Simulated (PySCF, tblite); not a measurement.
# C₆H₁₂AsB: geometry, infrared bands and NMR shifts

Aim: predict the infrared bands and NMR shifts of C₆H₁₂AsB (`[AsH2]BC1(C2CC2)CC1`).

Computed with tblite 0.8.0 and PySCF 2.14.0, with density-fitted response routines of our own, on a single molecule in the gas phase. Atoms are numbered from 0 throughout.

## 1. The starting structure

20 atoms, charge 0, multiplicity 1; geometry from: force field or distance geometry start.

Bonds of the start (Å): As0–B1 2.07, B1–C2 1.57, C2–C3 1.49, C3–C4 1.50, C4–C5 1.50, C2–C6 1.52, C6–C7 1.52, C7–C2 1.52, C5–C3 1.51, As0–H8 1.54, As0–H9 1.56, B1–H10 1.21, C3–H11 1.11, C4–H12 1.10, C4–H13 1.11, C5–H14 1.09, C5–H15 1.12, C6–H16 1.09, C6–H17 1.12, C7–H18 1.10, C7–H19 1.12.

## 2. Relaxing the molecule with GFN2-xTB

Job settings and geometry (Å):

```
{"job": {"kind": "relax", "xc": "GFN2-xTB", "basis": "xTB"}, "charge": 0, "multiplicity": 1}
As     3.036300    -0.776400     0.160800
B      0.974900    -0.799100     0.363600
C      0.086700     0.379700    -0.169100
C     -1.369700     0.343900     0.156500
C     -2.249100    -0.804000    -0.248100
C     -1.768300    -0.701300     1.171000
C      0.533100     0.972100    -1.499300
C      0.669500     1.781500    -0.217100
H      3.734200     0.166000     1.160300
H      3.532900    -2.233400     0.411000
H      0.479400    -1.891700     0.241000
H     -1.861700     1.342700     0.187500
H     -1.842700    -1.674700    -0.787900
H     -3.321600    -0.619700    -0.443700
H     -0.973300    -1.326700     1.565700
H     -2.605500    -0.502700     1.886300
H     -0.198400     1.256900    -2.262000
H      1.510300     0.551800    -1.835900
H      1.654900     1.889000     0.262700
H     -0.027100     2.656700    -0.106400
```

The run is started by

```sh
OMP_NUM_THREADS=1 python probes_run.py task.json out
```

The driver reads the jobs from task.json and runs them one after another.

Log:

```text
step      E/eV     max force
  0    -611.05258    1.930
  1    -611.28545    1.094
  2    -611.49838    1.039
  3    -611.62013    0.855
  4    -611.75372    0.820
  5    -611.85475    0.746
  6    -611.91322    0.458
  7    -611.94168    0.355
  8    -611.96339    0.345
  9    -611.98310    0.320
 10    -612.00072    0.324
 11    -612.01602    0.284
 12    -612.03298    0.276
 13    -612.05238    0.315
 14    -612.07011    0.272
 15    -612.08136    0.246
 16    -612.08820    0.195
 17    -612.09391    0.178
 18    -612.09897    0.129
 19    -612.10299    0.152
 20    -612.10664    0.184
 21    -612.11097    0.177
 22    -612.11597    0.169
 23    -612.12037    0.157
 24    -612.12355    0.137
 25    -612.12611    0.126
 26    -612.12854    0.106
 27    -612.13068    0.097
 28    -612.13216    0.063
 29    -612.13321    0.078
 30    -612.13428    0.071
 31    -612.13554    0.073
 32    -612.13680    0.078
 33    -612.13784    0.065
 34    -612.13861    0.060
 35    -612.13921    0.042
 36    -612.13969    0.045
 37    -612.14009    0.045
 38    -612.14048    0.049
 39    -612.14087    0.039
 40    -612.14123    0.033
 41    -612.14149    0.034
 42    -612.14170    0.030
 43    -612.14192    0.035
 44    -612.14217    0.040
 45    -612.14243    0.033
 46    -612.14268    0.037
 47    -612.14293    0.034
 48    -612.14326    0.043
 49    -612.14376    0.057
 50    -612.14452    0.066
 51    -612.14547    0.067
 52    -612.14629    0.063
 53    -612.14687    0.049
 54    -612.14737    0.049
 55    -612.14793    0.054
 56    -612.14857    0.056
 57    -612.14917    0.047
 58    -612.14966    0.048
 59    -612.15011    0.048
 60    -612.15059    0.049
 61    -612.15106    0.049
 62    -612.15143    0.036
 63    -612.15170    0.034
 64    -612.15194    0.043
 65    -612.15216    0.036
 66    -612.15234    0.028
 67    -612.15247    0.021
 68    -612.15257    0.027
 69    -612.15266    0.030
 70    -612.15274    0.018
 71    -612.15281    0.019
 72    -612.15288    0.022
 73    -612.15296    0.029
 74    -612.15303    0.021
 75    -612.15308    0.012
 76    -612.15312    0.017
 77    -612.15319    0.026
 78    -612.15329    0.040
 79    -612.15345    0.043
 80    -612.15360    0.030
 81    -612.15370    0.018
 82    -612.15375    0.018
 83    -612.15380    0.017
 84    -612.15386    0.019
 85    -612.15395    0.023
 86    -612.15407    0.024
 87    -612.15417    0.024
 88    -612.15426    0.021
 89    -612.15435    0.021
 90    -612.15445    0.024
 91    -612.15458    0.027
 92    -612.15472    0.025
 93    -612.15488    0.029
 94    -612.15507    0.035
 95    -612.15534    0.043
 96    -612.15576    0.052
 97    -612.15628    0.059
 98    -612.15676    0.038
 99    -612.15707    0.044
100    -612.15735    0.055
101    -612.15769    0.040
102    -612.15845    0.045
103    -612.15882    0.039
104    -612.15926    0.038
105    -612.15946    0.044
106    -612.15971    0.031
107    -612.16001    0.048
108    -612.16029    0.041
109    -612.16062    0.039
110    -612.16091    0.052
111    -612.16125    0.043
112    -612.16167    0.036
113    -612.16212    0.033
114    -612.16234    0.034
115    -612.16264    0.044
116    -612.16284    0.046
117    -612.16331    0.045
118    -612.16378    0.049
119    -612.16455    0.040
120    -612.16474    0.047
121    -612.16497    0.035
122    -612.16529    0.031
123    -612.16550    0.035
124    -612.16580    0.034
125    -612.16603    0.036
126    -612.16627    0.035
127    -612.16648    0.043
128    -612.16667    0.035
129    -612.16682    0.029
130    -612.16694    0.023
131    -612.16705    0.023
132    -612.16720    0.029
133    -612.16740    0.034
134    -612.16768    0.041
135    -612.16802    0.042
136    -612.16836    0.040
137    -612.16866    0.040
138    -612.16893    0.038
139    -612.16917    0.045
140    -612.16939    0.028
141    -612.16955    0.030
142    -612.16966    0.025
143    -612.16974    0.019
144    -612.16981    0.019
145    -612.16986    0.019
146    -612.16993    0.023
147    -612.16999    0.016
148    -612.17006    0.019
149    -612.17014    0.023
150    -612.17025    0.028
151    -612.17039    0.035
152    -612.17056    0.030
153    -612.17071    0.031
154    -612.17085    0.023
155    -612.17097    0.026
156    -612.17106    0.023
157    -612.17111    0.021
158    -612.17115    0.019
159    -612.17118    0.012
160    -612.17119    0.007
```

The steps of the relaxation: (not every step is listed)

| step | energy from step 0 (eV) | largest force (eV/Å) |
| --- | --- | --- |
| 0 | 0.0000 | 1.9301 |
| 1 | -0.2329 | 1.0941 |
| 2 | -0.4458 | 1.0388 |
| 3 | -0.5675 | 0.8548 |
| 4 | -0.7011 | 0.8202 |
| 5 | -0.8022 | 0.7461 |
| 6 | -0.8606 | 0.4585 |
| 7 | -0.8891 | 0.3553 |
| 8 | -0.9108 | 0.3447 |
| 22 | -1.0634 | 0.1688 |
| 36 | -1.0871 | 0.0447 |
| 50 | -1.0919 | 0.0658 |
| 64 | -1.0994 | 0.0435 |
| 78 | -1.1007 | 0.0402 |
| 92 | -1.1021 | 0.0251 |
| 106 | -1.1071 | 0.0309 |
| 120 | -1.1122 | 0.0471 |
| 134 | -1.1151 | 0.0414 |
| 148 | -1.1175 | 0.0195 |
| 155 | -1.1184 | 0.0258 |
| 156 | -1.1185 | 0.0234 |
| 157 | -1.1185 | 0.0209 |
| 158 | -1.1186 | 0.0193 |
| 159 | -1.1186 | 0.0117 |
| 160 | -1.1186 | 0.0071 |

Close pairs (by a distance rule), those that changed most:

| bond | before (Å) | after (Å) | change (Å) |
| --- | --- | --- | --- |
| As0–B1 | 2.071 | 1.999 | -0.072 |
| As0–H9 | 1.560 | 1.499 | -0.060 |
| C6–C7 | 1.522 | 1.479 | -0.044 |
| C7–H19 | 1.124 | 1.080 | -0.044 |
| C5–H15 | 1.119 | 1.080 | -0.039 |
| As0–H8 | 1.541 | 1.503 | -0.038 |
| C6–H17 | 1.116 | 1.084 | -0.032 |
| B1–H10 | 1.206 | 1.176 | -0.030 |

The end geometry stands in the next job.

## 3. Infrared spectrum with GFN2-xTB

Job settings and geometry (Å):

```
{"job": {"kind": "ir", "xc": "GFN2-xTB", "basis": "xTB"}, "charge": 0, "multiplicity": 1}
As     2.948851    -1.144961    -0.414607
B      1.033646    -0.977724     0.134207
C      0.158919     0.264009    -0.170352
C     -1.334244     0.228670     0.038677
C     -2.131618    -1.015498    -0.219211
C     -1.952202    -0.519544     1.182658
C      0.597892     1.166761    -1.321927
C      0.769924     1.643910     0.066937
H      3.408395     0.227804    -0.010225
H      3.403772    -1.696946     0.902751
H      0.539987    -1.938649     0.599239
H     -1.823188     1.160947    -0.227499
H     -1.598111    -1.905837    -0.514581
H     -3.103664    -0.919232    -0.679126
H     -1.299792    -1.074429     1.838646
H     -2.800865    -0.081463     1.686261
H     -0.180759     1.604580    -1.929195
H      1.480544     0.880444    -1.882342
H      1.769280     1.694985     0.478733
H      0.108081     2.412849     0.437920
```

Log:

```text
mode    cm-1     km/mol
  1      66.4      0.46
  2      79.4      0.29
  3     111.0      0.13
  4     146.7      0.10
  5     181.4      1.03
  6     255.6      1.30
  7     272.5      2.27
  8     350.3      0.82
  9     387.8      0.24
 10     467.2      4.60
 11     521.5      8.16
 12     567.3     19.45
 13     705.3     20.10
 14     733.8      1.51
 15     748.7     29.22
 16     802.4      0.26
 17     802.6      2.18
 18     853.2      0.47
 19     883.9      1.64
 20     889.6      9.67
 21     942.9      5.92
 22     990.5     42.30
 23     991.3     55.64
 24    1011.7    176.09
 25    1021.6     16.27
 26    1046.2      4.96
 27    1052.6     33.07
 28    1057.2      3.06
 29    1069.7      0.53
 30    1075.2     15.79
 31    1092.0      9.91
 32    1110.6      0.00
 33    1144.0      0.02
 34    1159.0      0.03
 35    1260.7     13.15
 36    1272.2      1.33
 37    1330.0     27.02
 38    1393.5      3.00
 39    1431.1      0.93
 40    1440.9      0.10
 41    1474.6      1.81
 42    1492.6      4.78
 43    1889.9    640.17
 44    1920.9    721.64
 45    2583.9    146.79
 46    3008.4     35.07
 47    3024.1     33.33
 48    3048.5     28.35
 49    3078.1     14.48
 50    3084.0     24.57
 51    3087.2     19.90
 52    3088.9     62.36
 53    3096.0     22.64
 54    3109.2     73.72
```

Which atoms move in the most intense modes:

| cm⁻¹ | km/mol | atoms |
| --- | --- | --- |
| 990 | 42.3 | C3 24 %, C4 15 % |
| 991 | 55.6 | C3 23 %, C5 15 % |
| 1012 | 176.1 | H8 37 %, H9 36 % |
| 1890 | 640.2 | H8 98 % |
| 1921 | 721.6 | H9 98 % |
| 2584 | 146.8 | H10 92 % |
| 3089 | 62.4 | H16 43 %, H19 37 % |
| 3109 | 73.7 | H14 42 %, H12 24 %, H13 12 %, H15 11 % |

## 4. Nuclear shieldings: PBE0/pcSseg-1

Same as in step 3 but for these lines:

```diff
@@ -1,2 +1,2 @@
-{"job": {"kind": "ir", "xc": "GFN2-xTB", "basis": "xTB"}, "charge": 0, "multiplicity": 1}
+{"job": {"kind": "nmr", "xc": "PBE0", "basis": "pcSseg-1"}, "charge": 0, "multiplicity": 1}
 As     2.948851    -1.144961    -0.414607
```

Method: GIAO PBE0/pcSseg-1 NMR shielding, non-relativistic, gas phase.

Log:

```text
coarse grid: 73256 points
cycle   1  E = -2495.5962601095  dE =  2.743e-01  |g| = 7.529e-01  |ddm| = 4.063e+00
cycle   2  E = -2495.5919141600  dE =  4.346e-03  |g| = 6.112e-01  |ddm| = 8.727e-01
cycle   3  E = -2495.6446466834  dE = -5.273e-02  |g| = 1.304e-01  |ddm| = 6.337e-01
cycle   4  E = -2495.6485045716  dE = -3.858e-03  |g| = 3.960e-02  |ddm| = 1.900e-01
cycle   5  E = -2495.6488879142  dE = -3.833e-04  |g| = 9.018e-03  |ddm| = 5.176e-02
cycle   6  E = -2495.6489077477  dE = -1.983e-05  |g| = 1.487e-03  |ddm| = 9.731e-03
cycle   7  E = -2495.6489082988  dE = -5.511e-07  |g| = 3.542e-04  |ddm| = 1.805e-03
final grid: 156000 points
cycle   8  E = -2495.6488589145  dE = -1.502e-07  |g| = 3.675e-04  |ddm| = 3.678e-03
cycle   9  E = -2495.6488588988  dE =  1.571e-08  |g| = 4.491e-04  |ddm| = 9.172e-04
cycle  10  E = -2495.6488589469  dE = -4.815e-08  |g| = 4.651e-05  |ddm| = 4.719e-04
cycle  11  E = -2495.6488589475  dE = -5.730e-10  |g| = 9.600e-06  |ddm| = 6.044e-05
converged SCF energy = -2495.6488589475

GIAO shielding tensors (ppm)
atom      isotropic    diamagn.    paramagn.     s11        s22        s33       span
  0 As    1828.059    2879.419   -1051.361   1700.044   1804.863   1979.269    279.225
  1 B        2.414     191.604    -189.190    -87.529    -29.891    124.661    212.190
  2 C      153.900     250.438     -96.538     85.720    166.976    209.005    123.285
  3 C      165.139     243.520     -78.380    136.796    140.303    218.319     81.523
  4 C      178.692     253.665     -74.973    147.186    177.155    211.736     64.550
  5 C      180.043     253.353     -73.310    150.304    178.007    211.817     61.514
  6 C      159.712     253.669     -93.957    118.058    172.972    188.107     70.049
  7 C      158.653     253.492     -94.839    115.541    171.259    189.158     73.616
  8 H       29.257      30.934      -1.677     20.827     27.773     39.171     18.345
  9 H       29.175      29.474      -0.299     22.060     23.615     41.851     19.791
 10 H       22.692      31.216      -8.524     13.540     24.158     30.376     16.836
 11 H       31.906      32.994      -1.088     23.471     31.992     40.255     16.783
 12 H       31.405      32.112      -0.706     25.589     29.627     39.001     13.413
 13 H       31.140      30.610       0.530     25.207     26.344     41.869     16.662
 14 H       31.175      32.156      -0.980     25.415     29.234     38.877     13.462
 15 H       31.146      30.637       0.509     25.203     26.359     41.876     16.673
 16 H       30.452      32.325      -1.872     24.682     28.293     38.383     13.701
 17 H       30.630      32.830      -2.200     23.238     30.089     38.564     15.326
 18 H       30.293      33.039      -2.747     23.306     29.181     38.391     15.085
 19 H       30.482      32.494      -2.011     24.562     28.395     38.489     13.926
```

Wall time 72 s (1 thread of Arm Neoverse V1, shared host); peak memory 0.92 GiB.

Shifts follow as δ = σ(reference) − σ, with reference shieldings (ppm) from runs at the same level and on the same kind of geometry: 1H TMS 31.72, 13C TMS 186.9, 11B BF3·OEt2 100.1, 75As AsH3 1989. The references are single molecules in the gas phase. Shifts against hydride references such as AlH4− lie on their own scale. Atoms listed in one row are averaged.

| atoms | environment | σ (ppm) | δ (ppm) |
| --- | --- | --- | --- |
| C2 | three-membered-ring carbon | 153.9 | 33.0 |
| C6, C7 | three-membered-ring carbon | 159.2 | 27.7 |
| C3 | three-membered-ring carbon | 165.1 | 21.8 |
| C4, C5 | three-membered-ring carbon | 179.4 | 7.6 |
| H10 | hydrogen on a boron bonded to C, As | 22.69 | 9.03 |
| H8, H9 | hydrogen on an arsenic bonded to B | 29.22 | 2.50 |
| H17, H18 | hydrogen on a three-membered-ring carbon | 30.46 | 1.26 |
| H16, H19 | hydrogen on a three-membered-ring carbon | 30.47 | 1.25 |
| H13, H15 | hydrogen on a three-membered-ring carbon | 31.14 | 0.57 |
| H12, H14 | hydrogen on a three-membered-ring carbon | 31.29 | 0.43 |
| H11 | hydrogen on a three-membered-ring carbon | 31.91 | -0.19 |
| As0 | arsenic bonded to B, 2 H | 1828 | 161 |
| B1 | boron bonded to C, As, H | 2.4 | 97.7 |

Charges from the same density, by scheme (e):

| atoms | Mulliken | IAO | Hirshfeld | ESP fit |
| --- | --- | --- | --- | --- |
| As0 | -0.31 | 0.11 | 0.06 | -0.26 |
| B1 | 0.33 | -0.06 | 0.09 | 0.26 |
| C2 | -0.52 | -0.10 | -0.06 | -0.06 |
| C3 | -0.16 | -0.12 | -0.04 | -0.13 |
| C4, C5 | -0.18 | -0.30 | -0.09 | -0.31 |
| C6, C7 | -0.14 | -0.26 | -0.08 | -0.27 |

Mayer bond orders: As0–B1 1.05, B1–C2 0.98, C2–C3 1.00, C3–C4 0.96, C4–C5 0.98, C2–C6 0.91, C6–C7 0.99, C7–C2 0.90, C5–C3 0.96.

Ring of atoms C2, C6, C7: NICS(0) -42.4, NICS(1) -7.5, NICS(1)zz -26.3 ppm (means of both faces).

The two faces differ (NICS(1)zz -31.4 and -21.2 ppm).

In rings of three or four atoms NICS is ruled by the nearby σ bonds, so it says little on aromaticity.

Ring of atoms C3, C4, C5: NICS(0) -43.5, NICS(1) -8.2, NICS(1)zz -22.1 ppm (means of both faces).

In rings of three or four atoms NICS is ruled by the nearby σ bonds, so it says little on aromaticity.

## 5. Summary of results

| quantity | value |
| --- | --- |
| strongest single infrared mode (GFN2-xTB) | 1921 cm⁻¹, 722 km/mol |
| zero-point energy (GFN2-xTB) | 99.6 kcal/mol |
| 13C shifts against TMS (PBE0/pcSseg-1, means over atoms taken as alike) | 33.0, 27.7, 21.8, 7.6 ppm |
| 1H shifts against TMS (PBE0/pcSseg-1, means over atoms taken as alike) | 9.03, 2.50, 1.26, 1.25, 0.57, 0.43, -0.19 ppm |
| 75As shifts against AsH3 (PBE0/pcSseg-1) | 161 ppm |
| 11B shifts against BF3·OEt2 (PBE0/pcSseg-1) | 97.7 ppm |

In words: Over 160 steps the energy fell by 1.119 eV; of the close pairs, As0–B1 changed most, 2.071 to 1.999 Å. No mode is imaginary among the 54: a minimum at this level. The strongest single mode, at 1921 cm⁻¹, moves mainly H9. GFN2-xTB is a fitted tight-binding method: band positions and strengths are rough. Its intensities can rank the bands wrongly. At PBE0/pcSseg-1: Shielding is most anisotropic at As0 (span 279 ppm, paramagnetic term -1051 ppm). Spin-orbit coupling is left out, which matters for shieldings and couplings at and beside the heavy atoms.
